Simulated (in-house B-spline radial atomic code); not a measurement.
# Ds²⁺: excited configurations

Aim: the energies of several excited configurations of Ds²⁺ above a reference configuration, each from its own self-consistent run.

Program: in-house B-spline radial atomic code version 1. Level of theory: scalar-relativistic (spin-free one-electron X2C) wB97X, spin-polarised, spherical density, exact exchange averaged over the configuration, Fermi nucleus, basis-set limit. These are calculated values, not measurements, unless marked.

**1. What is computed**

- element: darmstadtium (Z = 110)
- charge: +2
- electrons: 108
- configuration: [Rn] 5f14 6d6 7s2
- Hamiltonian: scalar-relativistic (X2C)
- nucleus: Fermi, rms radius 6.052 fm

The outer shells:

[Rn] 5f14 6d6 7s2
```
[Rn] core
5f [↑↓][↑↓][↑↓][↑↓][↑↓][↑↓][↑↓]
6d [↑↓][↑ ][↑ ][↑ ][↑ ]
7s [↑↓]
```

Where spins are not typed, each open shell is filled with up spins first.

The configuration is taken from the isoelectronic series, and need not be the lowest at this charge.

**2. The reference configuration**

Settings, as recorded:

```ini
Z = 110
electrons = 108.0
configuration = [Rn] 5f14 6d6 7s2
hamiltonian = x2c
method = wb97x
spin_polarised = True
nucleus = fermi
rms_radius = 6.0522139476378785
mass_number = 282
atomic_mass = 282.166174
speed_of_light = 137.035999084
exact_exchange = averaged over the configuration
```

Run with:

```console
> python run_scf.py task.json out
```

task.json lists these runs, among others, and the program works through them in turn.

From the run's result record (rounded, not every field):

```text
status: converged
scf [iteration, energy, orbital gradient]:
  - [1, -44770.7451608, 2.98]
  - [2, -44777.6959282, 0.339]
  - [3, -44778.3017479, 0.118]
  - [4, -44778.3635115, 0.0477]
  - [5, -44778.3706913, 0.0109]
  - [6, -44778.3716301, 0.00162]
  - [7, -44778.3716587, 0.000184]
  - [8, -44778.3716593, 9e-05]
  - [9, -44778.3716595, 1.15e-05]
  - [10, -44778.3716595, 1.73e-06]
  - [11, -44778.3716595, 2.05e-07]
energy [hartree]: {"total": -44778.3716595, "kinetic": 62680.1131047, "nuclear": -122855.577259, "coulomb": 16090.9010674, "exact_exchange": -121.698029859, "xc": -572.110542705}
orbitals [hartree, bohr; first row names the columns]:
  - ["name", "occ", "eps", "<r>", "<r^2>", "<1/r>", "r_max"]
  - ["1s up", 1.0, -6688.9887, 0.0091066, 0.00012579, 221.35, 0.0043822]
  - ["1s down", 1.0, -6688.9889, 0.0091066, 0.00012579, 221.35, 0.0043822]
  - ["2s up", 1.0, -1350.1204, 0.041367, 0.0021089, 55.127, 0.035266]
  - ["2s down", 1.0, -1350.1141, 0.041367, 0.0021089, 55.128, 0.035265]
  - ["2p up", 3.0, -1044.9192, 0.041348, 0.0021249, 32.002, 0.03141]
  - ["2p down", 3.0, -1044.9131, 0.041348, 0.0021249, 32.002, 0.03141]
  - ["3s up", 1.0, -361.21221, 0.11017, 0.014083, 18.518, 0.10278]
  - ["3s down", 1.0, -361.21004, 0.11017, 0.014083, 18.518, 0.10278]
  - ["3p up", 3.0, -279.22266, 0.1183, 0.016388, 12.542, 0.1095]
  - ["3p down", 3.0, -279.22041, 0.1183, 0.016388, 12.543, 0.1095]
  - ["3d up", 5.0, -220.74137, 0.11059, 0.014293, 10.833, 0.091303]
  - ["3d down", 5.0, -220.73661, 0.11059, 0.014294, 10.833, 0.091304]
  - ["4s up", 1.0, -102.92205, 0.23679, 0.063546, 7.6267, 0.22815]
  - ["4s down", 1.0, -102.91658, 0.2368, 0.063546, 7.6265, 0.22816]
  - ["4p up", 3.0, -76.172226, 0.26218, 0.078278, 5.63, 0.25153]
  - ["4p down", 3.0, -76.167296, 0.26218, 0.078276, 5.6299, 0.25154]
  - ["4d up", 5.0, -54.205658, 0.27323, 0.085877, 4.8881, 0.25628]
  - ["4d down", 5.0, -54.199091, 0.27323, 0.085876, 4.888, 0.25629]
  - ["5s up", 1.0, -26.873234, 0.47111, 0.24847, 3.4174, 0.45617]
  - ["5s down", 1.0, -26.860085, 0.47118, 0.24855, 3.417, 0.45617]
  - ["5p up", 3.0, -17.960351, 0.53842, 0.32559, 2.6324, 0.51587]
  - ["5p down", 3.0, -17.949865, 0.53856, 0.32574, 2.6314, 0.51595]
  - ["4f up", 7.0, -34.534646, 0.26032, 0.078176, 4.4999, 0.21619]
  - ["4f down", 7.0, -34.5297, 0.26031, 0.078168, 4.5, 0.21619]
  - ["5d up", 5.0, -10.102744, 0.61496, 0.42867, 2.1916, 0.5729]
  - ["5d down", 5.0, -10.093594, 0.61494, 0.42849, 2.1909, 0.57312]
  - ["6s up", 1.0, -5.4654819, 0.98105, 1.0731, 1.4597, 0.91633]
  - ["6s down", 1.0, -5.4129103, 0.97408, 1.0577, 1.4736, 0.9131]
  - ["6p up", 3.0, -3.1111674, 1.2164, 1.6578, 1.0871, 1.1037]
  - ["6p down", 3.0, -2.995039, 1.2043, 1.6264, 1.1023, 1.0944]
  - ["5f up", 7.0, -3.1526146, 0.75374, 0.66391, 1.7263, 0.64121]
  - ["5f down", 7.0, -3.1341942, 0.74866, 0.65332, 1.7348, 0.64093]
  - ["6d up", 5.0, -1.1862399, 1.7092, 3.3303, 0.74918, 1.4478]
  - ["6d down", 1.0, -1.0862608, 1.7525, 3.5288, 0.73528, 1.4502]
  - ["7s up", 1.0, -1.1189844, 2.3002, 5.9023, 0.56855, 2.0745]
  - ["7s down", 1.0, -1.0575787, 2.3795, 6.3115, 0.54218, 2.1228]
sum_r [bohr^k]: {"-1": 1210.365, "1": 55.84356, "2": 63.17164}
```

Wall time 6.2 s (1 thread, shared host).

**3. [Rn] 5f13 6d6 6f1 7s2**

The settings differ from step 2 so:

```diff
@@ -2,3 +2,3 @@
 electrons = 108.0
-configuration = [Rn] 5f14 6d6 7s2
+configuration = [Rn] 5f13 6d6 6f1 7s2
 hamiltonian = x2c
```

Results of the run:

```text
status: converged
iterations: 11
energy [hartree]: {"total": -44775.4259584, "kinetic": 62679.0084809, "nuclear": -122794.603554, "coulomb": 16032.7334584, "exact_exchange": -121.185714655, "xc": -571.378629536}
orbitals [hartree, bohr; first row names the columns]:
  - ["name", "occ", "eps", "<r>"]
  - ["1s up", 1.0, -6689.5527, 0.0091066]
  - ["1s down", 1.0, -6689.5529, 0.0091066]
  - ["2s up", 1.0, -1350.7076, 0.041368]
  - ["2s down", 1.0, -1350.6998, 0.041368]
  - ["2p up", 3.0, -1045.5066, 0.041349]
  - ["2p down", 3.0, -1045.4989, 0.041348]
  - ["3s up", 1.0, -361.83139, 0.11017]
  - ["3s down", 1.0, -361.81808, 0.11017]
  - ["3p up", 3.0, -279.84253, 0.1183]
  - ["3p down", 3.0, -279.82757, 0.11829]
  - ["3d up", 5.0, -221.36035, 0.11059]
  - ["3d down", 5.0, -221.34364, 0.11059]
  - ["4s up", 1.0, -103.52927, 0.23678]
  - ["4s down", 1.0, -103.51592, 0.23678]
  - ["4p up", 3.0, -76.77579, 0.26217]
  - ["4p down", 3.0, -76.763967, 0.26216]
  - ["4d up", 5.0, -54.808776, 0.2732]
  - ["4d down", 5.0, -54.793939, 0.27318]
  - ["5s up", 1.0, -27.465814, 0.47082]
  - ["5s down", 1.0, -27.421036, 0.47077]
  - ["5p up", 3.0, -18.539332, 0.53763]
  - ["5p down", 3.0, -18.491466, 0.53765]
  - ["4f up", 7.0, -35.143771, 0.26027]
  - ["4f down", 7.0, -35.125481, 0.26029]
  - ["5d up", 5.0, -10.660091, 0.61274]
  - ["5d down", 5.0, -10.606651, 0.61264]
  - ["6s up", 1.0, -5.898678, 0.97083]
  - ["6s down", 1.0, -5.8149084, 0.96509]
  - ["6p up", 3.0, -3.4756895, 1.1924]
  - ["6p down", 3.0, -3.3358742, 1.1835]
  - ["5f up", 7.0, -3.6660557, 0.7424]
  - ["5f down", 6.0, -3.6133474, 0.73843]
  - ["6d up", 5.0, -1.449002, 1.6214]
  - ["6d down", 1.0, -1.3331899, 1.6563]
  - ["6f up", 1.0, -0.31560922, 4.5537]
  - ["7s up", 1.0, -1.2931862, 2.1967]
  - ["7s down", 1.0, -1.2267275, 2.2681]
sum_r [bohr^k]: {"-1": 1209.814, "1": 58.57462, "2": 82.8277}
energy_minus_base [hartree]: 2.94570107
```

It took 7.3 s on 1 thread, shared host.

energy_minus_base is the energy less that of the reference run.

**4. Run with [Rn] 5f14 6d5 7s2 7p1**

The settings differ from step 3 so:

```diff
@@ -2,3 +2,3 @@
 electrons = 108.0
-configuration = [Rn] 5f13 6d6 6f1 7s2
+configuration = [Rn] 5f14 6d5 7s2 7p1
 hamiltonian = x2c
```

Results of the run:

```text
status: converged
iterations: 11
energy [hartree]: {"total": -44777.9923902, "kinetic": 62680.1726953, "nuclear": -122838.740389, "coulomb": 16074.2704538, "exact_exchange": -121.716445946, "xc": -571.978703946}
orbitals [hartree, bohr; first row names the columns]:
  - ["name", "occ", "eps", "<r>"]
  - ["1s up", 1.0, -6689.1448, 0.0091066]
  - ["1s down", 1.0, -6689.1445, 0.0091066]
  - ["2s up", 1.0, -1350.2826, 0.041367]
  - ["2s down", 1.0, -1350.274, 0.041367]
  - ["2p up", 3.0, -1045.0815, 0.041348]
  - ["2p down", 3.0, -1045.073, 0.041348]
  - ["3s up", 1.0, -361.3727, 0.11017]
  - ["3s down", 1.0, -361.36949, 0.11017]
  - ["3p up", 3.0, -279.38308, 0.1183]
  - ["3p down", 3.0, -279.37971, 0.11829]
  - ["3d up", 5.0, -220.90249, 0.11059]
  - ["3d down", 5.0, -220.89596, 0.11059]
  - ["4s up", 1.0, -103.08233, 0.23679]
  - ["4s down", 1.0, -103.07463, 0.2368]
  - ["4p up", 3.0, -76.332332, 0.26218]
  - ["4p down", 3.0, -76.325302, 0.26218]
  - ["4d up", 5.0, -54.365855, 0.27323]
  - ["4d down", 5.0, -54.356796, 0.27323]
  - ["5s up", 1.0, -27.034022, 0.4711]
  - ["5s down", 1.0, -27.015706, 0.47118]
  - ["5p up", 3.0, -18.120488, 0.53841]
  - ["5p down", 3.0, -18.105656, 0.53858]
  - ["4f up", 7.0, -34.694551, 0.26032]
  - ["4f down", 7.0, -34.687667, 0.26031]
  - ["5d up", 5.0, -10.262705, 0.615]
  - ["5d down", 5.0, -10.249208, 0.61486]
  - ["6s up", 1.0, -5.6298956, 0.98018]
  - ["6s down", 1.0, -5.5558978, 0.97184]
  - ["6p up", 3.0, -3.2693724, 1.211]
  - ["6p down", 3.0, -3.1178049, 1.1975]
  - ["5f up", 7.0, -3.312906, 0.75345]
  - ["5f down", 7.0, -3.2865738, 0.74704]
  - ["6d up", 5.0, -1.3169844, 1.6749]
  - ["7s up", 1.0, -1.2273361, 2.2645]
  - ["7s down", 1.0, -1.1302409, 2.3452]
  - ["7p up", 1.0, -0.74450128, 2.9757]
sum_r [bohr^k]: {"-1": 1210.212, "1": 56.7718, "2": 68.31842}
energy_minus_base [hartree]: 0.37926928
```

It took 6.6 s on 1 thread, shared host.

Radial density 4πr²n(r) and radial functions P(r) = rR(r):

| r (bohr) | 4πr²n | 7s down | 7p up |
| --- | --- | --- | --- |
| 0.00148 | 136.8 | 0.0870 | 0.0060 |
| 0.00236 | 173.8 | 0.0938 | 0.0109 |
| 0.00376 | 196.2 | 0.0903 | 0.0198 |
| 0.00600 | 187.4 | 0.0676 | 0.0349 |
| 0.00956 | 154.2 | 0.0176 | 0.0578 |
| 0.0152 | 152.1 | -0.0542 | 0.0837 |
| 0.0243 | 213.1 | -0.1064 | 0.0914 |
| 0.0387 | 215.9 | -0.0561 | 0.0393 |
| 0.0617 | 181.7 | 0.0998 | -0.0771 |
| 0.0984 | 225.5 | 0.1061 | -0.1051 |
| 0.157 | 152.2 | -0.1572 | 0.0938 |
| 0.250 | 164.4 | -0.0395 | 0.1065 |
| 0.398 | 70.45 | 0.2644 | -0.2153 |
| 0.635 | 61.05 | -0.2499 | 0.0364 |
| 1.01 | 25.29 | -0.2150 | 0.3579 |
| 1.61 | 8.537 | 0.6056 | -0.1885 |
| 2.57 | 2.380 | 0.6900 | -0.6843 |
| 4.10 | 0.2797 | 0.2210 | -0.4096 |
| 6.53 | 0.005373 | 0.0128 | -0.0707 |
| 10.4 | 4.169e-06 | 0.0001 | -0.0020 |

Clear maxima of the radial density (full grid of the record): 0.0047, 0.031, 0.098, 0.20 bohr.

X-ray form factor of the spherical density:

```
sinθ/λ (1/Å)  f (electrons)
           0        108.000
         0.1        103.487
         0.2         93.980
         0.3         84.201
         0.4         75.414
         0.6         61.220
         0.8         51.022
           1         43.678
         1.4         33.895
         1.8         27.091
         2.5         18.583
           4         11.712
           6          7.124
```

(Continued in part 2 of 2.)
